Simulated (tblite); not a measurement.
# GFN2-xTB run of CH5ClGe (SMILES [H][Ge]([H])([CH3])[Cl])

What is the electronic atomisation energy of CH5ClGe at GFN2-xTB? 

Program for the calculation: tblite 0.8.0.

11 further runs of the same task are left out: 11 set aside as unsound or not needed.

## 1. The structure to begin with

The species is CH5ClGe (8 atoms), meant as a singlet with charge 0. As SMILES, `[H][Ge]([H])([CH3])[Cl]`. Geometry: a GFN2-xTB relaxation, a rough one for these elements and not checked as a minimum.

Bond lengths: Ge1–C4 1.971 Å, Ge1–Cl8 2.102 Å, Ge1–H2 1.512 Å, Ge1–H3 1.512 Å, C4–H5 1.086 Å, C4–H6 1.088 Å, C4–H7 1.088 Å. Some angles: C4–Ge1–Cl8 108.5°, Ge1–C4–H5 111.2°, Ge1–C4–H6 110.3°, Ge1–C4–H7 110.3°, H2–Ge1–C4 112.8°, H2–Ge1–Cl8 107.3°, H3–Ge1–C4 112.8°, H3–Ge1–Cl8 107.5°, H5–C4–H6 108.4°, H5–C4–H7 108.4°.

## 2. Energy and gradient at GFN2-xTB

File calc.py:

```python
import json
import numpy as np
from tblite.interface import Calculator

symbols = ["Ge", "H", "H", "C", "H", "H", "H", "Cl"]
numbers = np.array([32, 1, 1, 6, 1, 1, 1, 17])
positions = np.array([
    [0.483850, -0.678830, 0.346630],
    [0.506980, -0.747660, 1.856740],
    [1.912190, -0.767860, -0.140000],
    [-0.455050, 0.916670, -0.329980],
    [-0.006740, 1.828520, 0.052960],
    [-1.499870, 0.894640, -0.028830],
    [-0.415750, 0.944310, -1.416630],
    [-0.525610, -2.389780, -0.340890],
]) / 0.5291772  # angstrom to bohr

xtb = Calculator("GFN2-xTB", numbers, positions, charge=0, uhf=0)
xtb.set("verbosity", 0)
xtb.set("accuracy", 0.1)
xtb.add("spin-polarization", 1.0)
sp = xtb.singlepoint()

print(f"E(total): {sp.get('energy'):.8f} Eh")
eps = np.atleast_2d(sp.get("orbital-energies")) * 27.211386
occ = np.atleast_2d(sp.get("orbital-occupations"))
filled = occ.sum(axis=0) if eps.shape[0] == 1 else occ[0]
homo = np.nonzero(filled > 0.5)[0].max()
print("  MO   occupation   energy/eV")
for i in range(max(0, homo - 4), min(eps.shape[1], homo + 5)):
    print(f"{i + 1:4d} {filled[i]:10.4f} {eps[0, i]:12.4f}")
mu = sp.get("dipole") * 2.541746
print(f"Dipole moment: {np.linalg.norm(mu):.4f} D, components " + " ".join(f"{c:.4f}" for c in mu))
q = sp.get("charges")
g = sp.get("gradient")
print("atom     charge      dE/dx        dE/dy        dE/dz   (Eh/bohr)")
for i, s in enumerate(symbols):
    print(f"{s:<2}{i + 1:<3} {q[i]:9.4f} {g[i, 0]:12.7f} {g[i, 1]:12.7f} {g[i, 2]:12.7f}")
print(f"gradient norm {np.linalg.norm(g):.6f} Eh/bohr")
out = {k: np.asarray(sp.get(k)).tolist() for k in ("energy", "gradient", "charges", "dipole", "orbital-energies", "orbital-occupations")}
out.update(symbols=symbols, positions=(positions * 0.529177210903).tolist())
json.dump(out, open("results.json", "w"))
```

The run is started by

```
$ python calc.py
```

The program printed:

```text
E(total): -11.20567257 Eh
  MO   occupation   energy/eV
   6     1.0000     -12.3519
   7     1.0000     -12.3480
   8     1.0000     -12.2511
   9     1.0000     -11.4888
  10     1.0000     -11.4008
  11     0.0000      -3.7048
  12     0.0000      -2.7943
  13     0.0000      -2.1392
  14     0.0000      -1.8171
Dipole moment: 2.1351 D, components 0.2137 2.1212 0.1173
atom     charge      dE/dx        dE/dy        dE/dz   (Eh/bohr)
Ge1      0.1804    0.0002402    0.0000179   -0.0000462
H 2     -0.0160    0.0000109   -0.0000010    0.0000115
H 3     -0.0155   -0.0000095    0.0000455    0.0000202
C 4     -0.1453   -0.0001466   -0.0002166   -0.0000388
H 5      0.0538   -0.0000568   -0.0000150    0.0000608
H 6      0.0584   -0.0000216    0.0001053    0.0000082
H 7      0.0578    0.0001188    0.0001076   -0.0000598
Cl8     -0.1735   -0.0001353   -0.0000437    0.0000442
gradient norm 0.000451 Eh/bohr
```

Wall time 0.31 s (1 thread of Intel Xeon at 2.50GHz (Skylake/Cascade Lake), shared host).

## 3. The C atom: a single-point energy at GFN2-xTB

File calc.py:

```python
"""GFN2-xTB single point with ASE"""
import json
import numpy as np
from ase import Atoms
from ase.units import Bohr
from tblite.ase import TBLite
from ase.units import kcal, mol as mol_
from ase.units import Debye

molecule = Atoms(["C"], positions=Bohr * np.array([
    [0.000000, 0.000000, 0.000000],
]))
start = molecule.get_positions()

molecule.calc = TBLite(
    method="GFN2-xTB",
    charge=0,
    multiplicity=3,
    accuracy=0.1,
    spin_polarization=1.0,
    verbosity=0,
)
print(f"Energy: {molecule.get_potential_energy() / (kcal / mol_):.6f} kcal/mol")
print(f"Dipole: {np.linalg.norm(molecule.get_dipole_moment()) / Debye:.4f} D")
for a, q in zip(molecule, molecule.get_charges()):
    print(f"{a.symbol}{a.index + 1} {q:+.4f}")
json.dump(dict(energy=molecule.get_potential_energy(), forces=molecule.get_forces().tolist(), dipole=molecule.get_dipole_moment().tolist(), charges=molecule.get_charges().tolist(),
               symbols=molecule.get_chemical_symbols(), start=start.tolist(), final=molecule.positions.tolist()), open("results.json", "w"))
```

Run the same way, it converges to -1.83865 Eh (log not shown).

## 4. The Cl atom: the energy at GFN2-xTB

File input.xyz:

```xyz
1

Cl     0.000000     0.000000     0.000000
```

File script.py:

```python
import json
import numpy as np
from ase.io import read
from tblite.ase import TBLite
from ase.units import kJ, mol as mol_
from ase.units import Debye

mol = read("input.xyz")
start = mol.get_positions()

mol.calc = TBLite(
    method="GFN2-xTB",
    charge=0,
    multiplicity=2,
    accuracy=0.1,
    spin_polarization=1.0,
    verbosity=0,
)
print(f"Energy: {mol.get_potential_energy() / (kJ / mol_):.6f} kJ/mol")
print(f"Dipole: {np.linalg.norm(mol.get_dipole_moment()) / Debye:.4f} D")
print("Charges:", np.round(mol.get_charges(), 4))
json.dump(dict(energy=mol.get_potential_energy(), forces=mol.get_forces().tolist(), dipole=mol.get_dipole_moment().tolist(), charges=mol.get_charges().tolist(),
               symbols=mol.get_chemical_symbols(), start=start.tolist(), final=mol.positions.tolist()), open("results.json", "w"))
```

Run the same way, it converges to -4.49055 Eh (log not shown).

## 5. The Ge atom: a single-point energy at GFN2-xTB

File script.py:

```python
import json
import numpy as np
from tblite.interface import Calculator

symbols = ["Ge"]
numbers = np.array([32])
positions = np.array([  # bohr
    [0.000000, 0.000000, 0.000000],
])

tb = Calculator("GFN2-xTB", numbers, positions, charge=0, uhf=2)
tb.set("accuracy", 0.1)
tb.add("spin-polarization", 1.0)
sp = tb.singlepoint()

print(f"Energy: {sp.get('energy'):.8f} Eh")
eps = np.atleast_2d(sp.get("orbital-energies")) * 27.211386
occ = np.atleast_2d(sp.get("orbital-occupations"))
filled = occ.sum(axis=0) if eps.shape[0] == 1 else occ[0]
homo = np.nonzero(filled > 0.5)[0].max()
print(f"HOMO {eps[0, homo]:.4f} eV")
if homo + 1 < eps.shape[1]:
    print(f"LUMO {eps[0, homo + 1]:.4f} eV, gap {eps[0, homo + 1] - eps[0, homo]:.4f} eV")
mu = sp.get("dipole") * 2.541746
print(f"|mu|: {np.linalg.norm(mu):.4f} D, components " + " ".join(f"{c:.4f}" for c in mu))
q = sp.get("charges")
print("Charges:", " ".join(f"{s}{i + 1}={c:+.4f}" for i, (s, c) in enumerate(zip(symbols, q))))
out = {k: np.asarray(sp.get(k)).tolist() for k in ("energy", "gradient", "charges", "dipole", "orbital-energies", "orbital-occupations")}
out.update(symbols=symbols, positions=(positions * 0.529177210903).tolist())
json.dump(out, open("results.json", "w"))
```

Run the same way, it converges to -1.83519 Eh (log not shown).

## 6. The H atom: the energy at GFN2-xTB

File geom.xyz:

```xyz
1

H      0.000000     0.000000     0.000000
```

File run.py:

```python
import json
import numpy as np
from tblite.interface import Calculator
from tblite.interface import symbols_to_numbers

symbols = list(map(str, np.loadtxt("geom.xyz", skiprows=2, usecols=0, dtype=str, ndmin=1)))
numbers = np.array(symbols_to_numbers(symbols))
positions = np.loadtxt("geom.xyz", skiprows=2, usecols=(1, 2, 3), ndmin=2) / 0.52917721

calc = Calculator("GFN2-xTB", numbers, positions, charge=0, uhf=1)
calc.set("accuracy", 0.1)
calc.add("spin-polarization", 1.0)
result = calc.singlepoint()

print(f"total energy: {result.get('energy') * 27.211386:.8f} eV")
eps = np.atleast_2d(result.get("orbital-energies")) * 27.211386
occ = np.atleast_2d(result.get("orbital-occupations"))
filled = occ.sum(axis=0) if eps.shape[0] == 1 else occ[0]
homo = np.nonzero(filled > 0.5)[0].max()
print(f"HOMO {eps[0, homo]:.4f} eV")
if homo + 1 < eps.shape[1]:
    print(f"LUMO {eps[0, homo + 1]:.4f} eV, gap {eps[0, homo + 1] - eps[0, homo]:.4f} eV")
mu = result.get("dipole") * 2.541746
print(f"|mu|: {np.linalg.norm(mu):.4f} D, components " + " ".join(f"{c:.4f}" for c in mu))
q = result.get("charges")
print("Charges:", " ".join(f"{s}{i + 1}={c:+.4f}" for i, (s, c) in enumerate(zip(symbols, q))))
out = {k: np.asarray(result.get(k)).tolist() for k in ("energy", "gradient", "charges", "dipole", "orbital-energies", "orbital-occupations")}
out.update(symbols=symbols, positions=(positions * 0.529177210903).tolist())
json.dump(out, open("results.json", "w"))
```

Run the same way, it converges to -0.42930 Eh (log not shown).

## 7. Results

Level: GFN2-xTB.

```
                                      quantity         value
                        molecule: total energy  -11.20567 Eh
                       molecule: dipole moment        2.14 D
                         molecule: HOMO energy     -11.40 eV
                         molecule: LUMO energy      -3.70 eV
                       molecule: HOMO–LUMO gap       7.70 eV
            molecule: largest force on an atom    0.014 eV/Å
                          C atom: total energy   -1.83865 Eh
                         C atom: dipole moment        0.00 D
              C atom: largest force on an atom    0.000 eV/Å
                         Cl atom: total energy   -4.49055 Eh
                        Cl atom: dipole moment        0.00 D
             Cl atom: largest force on an atom    0.000 eV/Å
                         Ge atom: total energy   -1.83519 Eh
                        Ge atom: dipole moment        0.00 D
Ge atom: HOMO energy (as the program lists it)      -6.84 eV
Ge atom: LUMO energy (as the program lists it)       0.39 eV
             Ge atom: largest force on an atom    0.000 eV/Å
                          H atom: total energy   -0.42930 Eh
                         H atom: dipole moment        0.00 D
 H atom: HOMO energy (as the program lists it)     -12.66 eV
              H atom: largest force on an atom    0.000 eV/Å
                 electronic atomisation energy     24.349 eV
```

In words: Taking the molecule apart into free atoms costs 24.35 eV (2349 kJ/mol), before zero-point energy and without spin-orbit coupling. Tight-binding and semi-empirical models aren't fitted to free atoms, so this value can be far from the true one. Mulliken charges (molecule) run from -0.17 on Cl8 to +0.18 on Ge1.
